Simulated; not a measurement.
# YbFe2 (Fd-3m): the equilibrium volume

Aim: the volume at which the pressure of YbFe2 (Fd-3m) vanishes. The cell was built by placing the elements on the sites of a structure type; the runs don't test whether it is the stable form.

Computed with an electronic-structure code (DFT PBE, scalar-relativistic, plane waves, PAW, unless a step's input says otherwise).

2 further runs of the same task are left out: 1 that didn't finish, 1 set aside as unsound or not needed. Runs told in other sessions of the task aren't counted.

### 1 The starting structure

Symmetry: Fd-3m, No. 227, cubic system. The conventional cell has a = 7.255 Å, b = 7.255 Å, c = 7.255 Å, α = 90.00°, β = 90.00°, γ = 90.00°. Yb (site symmetry -43m) has 12 Fe at 3.01 Å and 4 Yb at 3.14 Å in its first shell of neighbours. Fe (site symmetry -3m) has 6 Fe at 2.57 Å and 6 Yb at 3.01 Å in its first shell of neighbours.

As a file:

```cif
data_structure
_symmetry_space_group_name_H-M 'Fd-3m:1'
_symmetry_Int_Tables_number 227
_cell_length_a 7.2550
_cell_length_b 7.2550
_cell_length_c 7.2550
_cell_angle_alpha 90.000
_cell_angle_beta 90.000
_cell_angle_gamma 90.000
_cell_volume 381.87
loop_
_atom_site_label
_atom_site_type_symbol
_atom_site_symmetry_multiplicity
_atom_site_Wyckoff_symbol
_atom_site_fract_x
_atom_site_fract_y
_atom_site_fract_z
_atom_site_occupancy
Yb1 Yb 8 a 0.25000 0.25000 0.25000 1
Fe1 Fe 16 d 0.12500 0.62500 0.12500 1
```

The moments start at Fe 2.50 μB.

### 2 The first run (PBE, 4×4×4 mesh)

Contents of input.yaml:

```yaml
crystal:
  lattice:
    - [0.0, 3.62750817, 3.62750817]
    - [3.62750817, 0.0, 3.62750817]
    - [3.62750817, 3.62750817, 0.0]
  atoms:
    - { symbol: Yb, position: [0.75, 0.75, 0.75] }
    - { symbol: Yb, position: [0.5, 0.5, 0.5] }
    - { symbol: Fe, position: [0.125, 0.125, 0.125], spin: 2.5 }
    - { symbol: Fe, position: [0.625, 0.125, 0.125], spin: 2.5 }
    - { symbol: Fe, position: [0.125, 0.625, 0.125], spin: 2.5 }
    - { symbol: Fe, position: [0.125, 0.125, 0.625], spin: 2.5 }
basis:
  ecutwfc: 420
kpoints:
  mp_grid: { grid: [4, 4, 4] }
hamiltonian:
  xc: pbe
scf:
  occupations: { method: gaussian, width: 0.1 }
  lower_state_search: "off"
output:
  forces: true
  stress: true
  eigenvalues: true
  populations: true
  hubbard: { sites: [{ species: Yb, l: f }] }
magnetization:
  spin_polarized: true
```

Run with:

```console
$ dft run input.yaml --threads 8 --pin off --max-ram 14336MiB --backend cpu --events-out ev --progress --plain --runs-dir out
```

The log of the run:

```text
Warning: RAYON_NUM_THREADS=8 ignored (pool sized by the plan → 8); use --threads N
Yb: projections on atomic orbitals take those of the free atom [Kr 4d10] 4f14 5s2 5p6 5d0 6s2, of charge +0.00 (hamiltonian.pseudopotentials.projection_atoms); the dataset's partial waves leave at most 1.5e-4 of an orbital's norm unspanned inside its sphere
Engine: dft, aarch64-unknown-linux-gnu
Pseudopotentials: kind: paw
Pseudopotential: Yb, paw, valence charge 24, recommended cutoff 420 eV (normal), Yb.paw
Pseudopotential: Fe, paw, valence charge 16, recommended cutoff 420 eV (normal), Fe.paw
Functional definition: PBE
  parameter kappa = 0.804
  parameter beta = 0.06672455060314922
  exchange = pbe_x(kappa = kappa, mu = beta*pi^2/3)
  correlation = pbe_c(beta = beta)
Crystal: 6 atoms, lattice volume = 95.467 Å³
Basis set: ecut = 420 eV, 1837 PW (Γ), exchange–correlation on 72×72×72 points (8 copies of the dense FFT grid, shifted against one another)
Bands: 74, of which v1, the nominal top of the filled ones, is band 56 counted from 1 (55 counted from 0)
Symmetry: 48 space group operations
Space group: Fd-3m (ITA 227), of the structure as read, at distance tolerance 4.6e-5 Å
Magnetic group: BNS 227.128 (UNI 1630), of the structure as read, at distance tolerance 4.6e-5 Å
k-points: 8 of 64
Non-local potential: Yb, projectors of the file, l = 0: 3, l = 1: 2, l = 2: 2, l = 3: 3
Non-local potential: Fe, projectors of the file, l = 0: 3, l = 1: 2, l = 2: 3, l = 3: 1
PAW form: soft (Blöchl's): semilocal exchange-correlation on the pseudo side does not see the compensation charge
PAW one-centre angular grid: Yb, 590 points (default); XC on 64 Gauss nodes
PAW one-centre angular grid: Fe, 590 points (default); XC on 64 Gauss nodes
Initial density: superposition of atomic densities (chi_scale 0.1, normalization cell)
Starting moments: Σ|m| = 10 μB on 4 of 6 sites
Initial wavefunctions: pseudopotential atomic-orbital guess
Functional: x = pbe(κ = 0.804, μ = 0.2195149727645171), c = pbe(β = 0.06672455060314922)
SCF iter   1: F=—  HF=-45528.952709 eV  |F-HF|=—  |Δ(HF+E_count)|=         —  Δρ=6.02e-1 (↑4.13e-1 ↓6.02e-1)  dr2=1.07e3  dr2_m=1.92e1  M=3.399 μB ∫|m|=3.715 μB  β_m=0.30  ethr=3.10e-3  ⟨swp⟩=5.8  Hψ=4906  notcnv=0  defer=6
preconditioner: auto → Kerker (q_TF=auto, 2.802 Å⁻¹)  [metal: Δε(μ)=0.003 eV  Ē_g=8.550 eV  σ=0.100 eV  W_gap=0.02  n_scr=26 (ndim 8)  ℏωp=33.1 eV  f_vac=0.000  D(μ)=95.66/eV (n_scr^D=3838)]
spin=Collinear: Kerker preconditioning applied to the charge; magnetization (m = ρ↑ − ρ↓) channel mixes plain (no charge-response kernel on spin).
SCF iter   2: F=—  HF=-45693.397662 eV  |F-HF|=—  |Δ(HF+E_count)|=    1.64e2  Δρ=4.63e-1 (↑4.63e-1 ↓3.39e-1)  dr2=6.84e2  dr2_m=6.91e0  M=3.641 μB ∫|m|=3.787 μB  β_m=0.30  ethr=3.10e-3  ⟨swp⟩=6.0  Hψ=4297  notcnv=0  defer=72
SCF iter   3: F=—  HF=-45551.704458 eV  |F-HF|=—  |Δ(HF+E_count)|=    1.42e2  Δρ=1.66e-1 (↑1.45e-1 ↓1.66e-1)  dr2=6.72e1  dr2_m=2.31e-1  M=5.817 μB ∫|m|=6.652 μB  β_m=1.00  ethr=3.10e-3  ⟨swp⟩=4.4  Hψ=3705  notcnv=0  defer=156
SCF iter   4: F=—  HF=-45521.929219 eV  |F-HF|=—  |Δ(HF+E_count)|=    2.98e1  Δρ=1.18e-1 (↑1.12e-1 ↓1.18e-1)  dr2=3.84e1  dr2_m=6.24e-2  M=5.956 μB ∫|m|=7.151 μB  β_m=1.00  ethr=3.10e-3  ⟨swp⟩=3.4  Hψ=3043  notcnv=0  defer=141
SCF iter   5: F=—  HF=-45582.044933 eV  |F-HF|=—  |Δ(HF+E_count)|=    6.01e1  Δρ=8.89e-1 (↑7.82e-1 ↓8.89e-1)  dr2=2.59e3  dr2_m=1.29e1  M=0.826 μB ∫|m|=1.634 μB  β_m=0.30  ethr=3.10e-3  ⟨swp⟩=8.0  Hψ=3188  notcnv=0  defer=154
SCF iter   6: F=—  HF=-45519.236504 eV  |F-HF|=—  |Δ(HF+E_count)|=    6.28e1  Δρ=1.29e-1 (↑1.09e-1 ↓1.29e-1)  dr2=4.58e1  dr2_m=5.58e-1  M=5.142 μB ∫|m|=6.256 μB  β_m=1.00  ethr=3.10e-3  ⟨swp⟩=4.6  Hψ=3371  notcnv=0  defer=49
SCF iter   7: F=—  HF=-45518.111602 eV  |F-HF|=—  |Δ(HF+E_count)|=    1.12e0  Δρ=1.05e-1 (↑1.00e-1 ↓1.05e-1)  dr2=3.89e1  dr2_m=3.51e-2  M=5.362 μB ∫|m|=6.662 μB  β_m=1.00  ethr=3.10e-3  ⟨swp⟩=2.1  Hψ=2105  notcnv=0  defer=134
SCF iter   8: F=—  HF=-45519.414645 eV  |F-HF|=—  |Δ(HF+E_count)|=    1.30e0  Δρ=9.59e-2 (↑9.19e-2 ↓9.59e-2)  dr2=3.41e1  dr2_m=3.80e-2  M=5.604 μB ∫|m|=7.007 μB  β_m=0.30  ethr=3.10e-3  ⟨swp⟩=1.9  Hψ=1603  notcnv=0  defer=132
Mixer restart at iter 8: flushing history
spin-set hold released at iteration 8 (site moments contracting): the magnetisation degrees of freedom join the quasi-Newton model from the next iteration; the mixer history was flushed
SCF iter   9: F=—  HF=-45514.019148 eV  |F-HF|=—  |Δ(HF+E_count)|=    5.40e0  Δρ=1.06e-1 (↑7.89e-2 ↓1.06e-1)  dr2=2.97e1  dr2_m=1.07e0  M=6.535 μB ∫|m|=7.786 μB  β_m=0.19  ethr=3.10e-3  ⟨swp⟩=4.7  Hψ=2823  notcnv=0  defer=139
[... 32 lines left out ...]
SCF iter  42: F=—  HF=-45511.456324 eV  |F-HF|=—  |Δ(HF+E_count)|=   3.59e-3  Δρ=7.15e-4 (↑6.89e-4 ↓7.15e-4)  dr2=1.61e-4  dr2_m=3.69e-4  M=8.108 μB ∫|m|=9.684 μB  β_m=0.67  ethr=5.41e-6  ⟨swp⟩=2.4  Hψ=1839  notcnv=0  defer=132
SCF iter  43: F=—  HF=-45511.456685 eV  |F-HF|=—  |Δ(HF+E_count)|=   3.61e-4  Δρ=1.79e-4 (↑1.73e-4 ↓1.79e-4)  dr2=5.34e-5  dr2_m=7.26e-6  M=8.117 μB ∫|m|=9.689 μB  β_m=0.78  ethr=1.44e-7  ⟨swp⟩=2.6  Hψ=2022  notcnv=0  defer=132
SCF iter  44: F=—  HF=-45511.456746 eV  |F-HF|=—  |Δ(HF+E_count)|=   6.14e-5  Δρ=9.61e-4 (↑3.24e-4 ↓9.61e-4)  dr2=1.45e-3  dr2_m=1.48e-4  M=8.113 μB ∫|m|=9.684 μB  β_m=0.78  ethr=4.77e-8  ⟨swp⟩=2.1  Hψ=1880  notcnv=0  defer=132
SCF iter  45: F=—  HF=-45511.456711 eV  |F-HF|=—  |Δ(HF+E_count)|=   3.53e-5  Δρ=4.28e-4 (↑1.43e-4 ↓4.28e-4)  dr2=2.93e-4  dr2_m=3.18e-5  M=8.125 μB ∫|m|=9.696 μB  β_m=0.60  ethr=4.77e-8  ⟨swp⟩=2.6  Hψ=1961  notcnv=0  defer=132
SCF iter  46: F=—  HF=-45511.456705 eV  |F-HF|=—  |Δ(HF+E_count)|=   5.79e-6  Δρ=1.74e-4 (↑6.83e-5 ↓1.74e-4)  dr2=5.42e-5  dr2_m=5.03e-6  M=8.123 μB ∫|m|=9.694 μB  β_m=0.48  ethr=4.77e-8  ⟨swp⟩=1.1  Hψ=1050  notcnv=0  defer=132
SCF iter  47: F=—  HF=-45511.456704 eV  |F-HF|=—  |Δ(HF+E_count)|=   1.29e-6  Δρ=1.41e-5 (↑6.94e-6 ↓1.41e-5)  dr2=2.25e-7  dr2_m=5.42e-8  M=8.122 μB ∫|m|=9.693 μB  β_m=0.74  ethr=4.77e-8  ⟨swp⟩=1.2  Hψ=1055  notcnv=0  defer=132
SCF iter  48: F=—  HF=-45511.456704 eV  |F-HF|=—  |Δ(HF+E_count)|=   2.63e-8  Δρ=1.26e-5 (↑1.26e-5 ↓6.41e-6)  dr2=2.21e-7  dr2_m=1.11e-8  M=8.122 μB ∫|m|=9.693 μB  β_m=0.85  ethr=2.01e-10  ⟨swp⟩=2.2  Hψ=1945  notcnv=0  defer=132
SCF iter  49: F=—  HF=-45511.456704 eV  |F-HF|=—  |Δ(HF+E_count)|=   2.51e-8  Δρ=1.54e-5 (↑5.88e-6 ↓1.54e-5)  dr2=2.66e-7  dr2_m=3.67e-8  M=8.122 μB ∫|m|=9.692 μB  β_m=0.63  ethr=1.97e-10  ⟨swp⟩=2.4  Hψ=1892  notcnv=0  defer=132
SCF iter  50: F=—  HF=-45511.456704 eV  |F-HF|=—  |Δ(HF+E_count)|=   2.75e-8  Δρ=1.35e-5 (↑1.83e-6 ↓1.35e-5)  dr2=1.82e-7  dr2_m=3.23e-8  M=8.122 μB ∫|m|=9.692 μB  β_m=0.68  ethr=1.97e-10  ⟨swp⟩=1.6  Hψ=1127  notcnv=0  defer=132
SCF iter  51: F=-45511.456704 eV  HF=-45511.456704 eV  |F-HF|=7.96e-9  |Δ(HF+E_count)|=   1.35e-8  Δρ=1.64e-6 (↑6.16e-7 ↓1.64e-6)  dr2=3.42e-9  dr2_m=3.05e-10  M=8.122 μB ∫|m|=9.693 μB  ethr=8.93e-11  ⟨swp⟩=11.4  Hψ=5778  notcnv=0
SCF 1 converged in 51 iterations: F = -45511.456704 eV  dr2 = 3.42e-9
SCF converged after 51 iterations
Magnetization: 8.1222 μB (60.0611 up, 51.9389 down)
Absolute magnetization: 9.7245 μB (∫|ρ↑−ρ↓|, with the PAW one-centre terms)
Spin contamination: 0.4455 ħ² per cell (⟨S²⟩ above its minimum at these occupations)
Per-site moments (μB) at R_I (Å): [(0.17570382218388178, 1.2407054883958712), (0.17570382218388153, 1.2407054883958712), (2.0577175054218144, 1.0580771956493487), (2.057717505421812, 1.0580771956493487), (2.0577175054218144, 1.0580771956493487), (2.0577175054218135, 1.0580771956493487)]
Free energy (F): -45511.456704 eV
Harris-Foulkes:  -45511.456704 eV  (|F-HF|=7.96e-9)
Internal energy: -45511.382006 eV  (E = F + TS)
E sigma→0 (E₀):  -45511.419355 eV
Entropy (-TS):   -0.074698 eV (-12.450 meV/atom)
Fermi energy:    16.739809 eV
--- Per-component energies (eV) ---
  E_band       = -642.194281
  E_kinetic    = 2135.430977
  E_local      = -19133.484637  (includes V_loc(G=0)·N_el)
  E_nonlocal   = 1935.227595
  E_hartree    = 8190.151013
  E_xc         = -806.854043
  E_vxc        = -1025.268573  (∫ρ·V_xc dr)
  E_paw        = -20154.059547  (= ΣΔE_a)
  E_vpaw       = -934.394920  (= ΣTr[D̂ρ^β])
  E_aug_tail   = 0.003316  (compensation charges beyond the density's cutoff)
  E_ewald      = -17677.796680
  E_smearing   = -0.074698  (= −TS)
  E_closure    = -0.000000  (closes the sum)
  Σ components = -45511.456704   (vs F -45511.456704, Δ=0.00e0)
--- Forces (eV/Å), atoms counted from 1 ---
  atom   1  Yb     0.00000000    -0.00000000     0.00000000
  atom   2  Yb    -0.00000000    -0.00000000     0.00000000
  atom   3  Fe     0.00000000     0.00000000     0.00000000
  atom   4  Fe     0.00000000     0.00000000     0.00000000
  atom   5  Fe     0.00000000     0.00000000    -0.00000000
  atom   6  Fe     0.00000000    -0.00000000     0.00000000
  max |Σ_I F_I| component: 8.10e-18 eV/Å
--- Stress (GPa, compression-positive) ---
       -1.568255      -0.000000      -0.000000
        0.000000      -1.568255       0.000000
       -0.000000       0.000000      -1.568255
  P = ⅓ Tr σ = -1.5683 GPa (-15.683 kbar)
--- Band table (eV; the first three rows and the last of 16) ---
  k-point 0 ↑: bands = ["-70.9252", "-70.8858", "-70.8858", "-70.8858", "-37.0861", "-37.0281", "-37.0281", "-37.0281", "-37.0070", "-37.0070", "-36.9084", "-36.9084", "-36.9084", "-36.8033", "-36.8033", "-36.8033", "-34.4045", "-34.3117", "-6.8116", "-6.8116", "-6.8116", "-6.4095", "-6.4095", "-6.4095", "9.7972", "12.7584", "13.3431", "13.3431", "13.3431", "14.1447", "14.1447", "14.1447", "14.2325", "14.2325", "15.6216", "15.6216", "15.6216", "15.6858", "15.6858", "15.6858", "15.7463", "15.7463", "16.0707", "16.0707", "16.0707", "16.1034", "16.1846", "16.2044", "16.2044", "16.2044", "16.2656", "16.2656", "16.2656", "16.2802", "16.2802", "16.2802", "17.0013", "17.0013", "17.0235", "17.0235", "17.0235", "17.4904", "17.4904", "17.4904", "17.9694", "19.7350", "19.7350", "19.7350", "23.9192", "24.4518", "24.4518", "25.3959", "25.3959", "25.3959"]
  k-point 1 ↑: bands = ["-70.9210", "-70.8899", "-70.8858", "-70.8858", "-37.0641", "-37.0203", "-37.0203", "-37.0162", "-36.9976", "-36.9976", "-36.9219", "-36.9219", "-36.9084", "-36.8386", "-36.8073", "-36.8073", "-34.3940", "-34.3215", "-6.8350", "-6.8350", "-6.8138", "-6.4175", "-6.3846", "-6.3846", "10.4745", "12.9159", "13.4697", "13.4874", "13.4874", "13.8598", "14.1868", "14.1868", "14.3677", "14.3677", "15.2707", "15.2966", "15.2966", "15.4865", "15.4865", "15.5577", "15.6824", "15.6824", "15.7548", "16.0842", "16.0866", "16.0866", "16.1209", "16.1209", "16.1319", "16.1560", "16.1560", "16.1828", "16.2443", "16.2443", "16.2490", "16.2550", "16.3175", "16.3175", "16.3651", "17.0235", "17.6271", "17.9423", "17.9423", "18.2626", "18.2626", "19.6075", "19.6075", "20.8548", "23.9402", "23.9402", "24.2184", "24.9410", "25.5215", "25.5215"]
  k-point 2 ↑: bands = ["-70.9153", "-70.8957", "-70.8858", "-70.8858", "-37.0511", "-37.0170", "-37.0170", "-36.9719", "-36.9669", "-36.9669", "-36.9524", "-36.9524", "-36.9084", "-36.8973", "-36.8109", "-36.8109", "-34.3798", "-34.3350", "-6.8558", "-6.8558", "-6.8262", "-6.4142", "-6.3622", "-6.3622", "11.8044", "12.5215", "13.3307", "13.6653", "13.6653", "13.8931", "14.3223", "14.3223", "14.6671", "14.6783", "14.7447", "14.7447", "14.8339", "14.8339", "14.9516", "14.9516", "15.5041", "15.6731", "15.6731", "15.9344", "15.9344", "16.0433", "16.0783", "16.0783", "16.1662", "16.1807", "16.1807", "16.1887", "16.2027", "16.2027", "16.2046", "16.2226", "16.2717", "16.3171", "16.3171", "17.0235", "18.1209", "18.6037", "18.6037", "18.6950", "18.6950", "19.5072", "19.5072", "20.1587", "23.3132", "23.3132", "24.0486", "24.7716", "24.7716", "26.8204"]
  k-point 7 ↓: bands = ["-68.5398", "-68.5398", "-68.5186", "-68.5186", "-34.7281", "-34.7281", "-34.6792", "-34.6792", "-34.6316", "-34.6316", "-34.6285", "-34.6285", "-34.5843", "-34.5843", "-34.5470", "-34.5470", "-34.2746", "-34.2746", "-6.9381", "-6.9381", "-6.6317", "-6.6317", "-6.3146", "-6.3146", "13.0109", "13.0109", "13.9658", "13.9658", "15.1779", "15.1779", "15.6487", "15.6487", "15.7595", "15.7595", "16.0326", "16.0326", "16.1557", "16.1557", "16.1800", "16.1800", "16.3740", "16.3740", "16.4068", "16.4068", "16.4392", "16.4392", "16.5651", "16.5651", "16.5862", "16.5862", "16.7492", "16.7492", "16.9650", "16.9650", "17.0909", "17.0909", "17.5915", "17.5915", "18.2279", "18.2279", "18.6704", "18.6704", "20.0444", "20.0444", "20.0592", "20.0592", "21.4122", "21.4122", "22.8099", "22.8099", "23.0400", "23.0400", "26.2051", "26.2051"]
--- Löwdin populations: 6 sites ---
  site symbol       q [e]    m [muB]
     0     Yb     24.5888    -0.1217
     1     Yb     24.5888    -0.1217
     2     Fe     15.5522     2.1226
     3     Fe     15.5522     2.1226
     4     Fe     15.5522     2.1226
     5     Fe     15.5522     2.1226
  spilling = 0.005479 (of n_electrons = 112.000000)
--- Occupation matrices: 2 shells (Löwdin-built; ε = 2.00e-2, provisional) ---
  Yb0 f_4F: site group Td (-43m)
  Yb0 f_4F up     Tr n = 6.9515  λ = 0.992 0.992 0.992 0.992 0.995 0.995 0.995  [7× z3 0.14 (T1 0.43) T1(0.43)]
  Yb0 f_4F dn     Tr n = 6.6385  λ = 0.924 0.924 0.924 0.964 0.964 0.964 0.975  [3× z(x2-y2) 0.33 (T1 1.00) T1(1.00) | 4× z3 0.25 (T2 0.75) T2(0.75)]
  Yb1 f_4F: site group Td (-43m)
  Yb1 f_4F up     Tr n = 6.9515  λ = 0.992 0.992 0.992 0.992 0.995 0.995 0.995  [7× z3 0.14 (T1 0.43) T1(0.43)]
  Yb1 f_4F dn     Tr n = 6.6385  λ = 0.924 0.924 0.924 0.964 0.964 0.964 0.975  [3× z(x2-y2) 0.33 (T1 1.00) T1(1.00) | 4× z3 0.25 (T2 0.75) T2(0.75)]
  Tr n, λ and their labels are of the run-group-symmetrised matrices; stabiliser: 48 of 96 elements of G0×{1,Θ} (closed), max defect 5.9e-15 at τ = 4.2e-3
```

Wall time 4.9 s (8 threads of Arm Neoverse V2, shared host); peak memory 0.58 GiB.

Read off: volume 15.911 Å³/atom, pressure -1.57 GPa, no gap, spin moments in the atoms' spheres Yb 0.18; Fe 2.06 μB.

(Continued in part 2 of 2.)
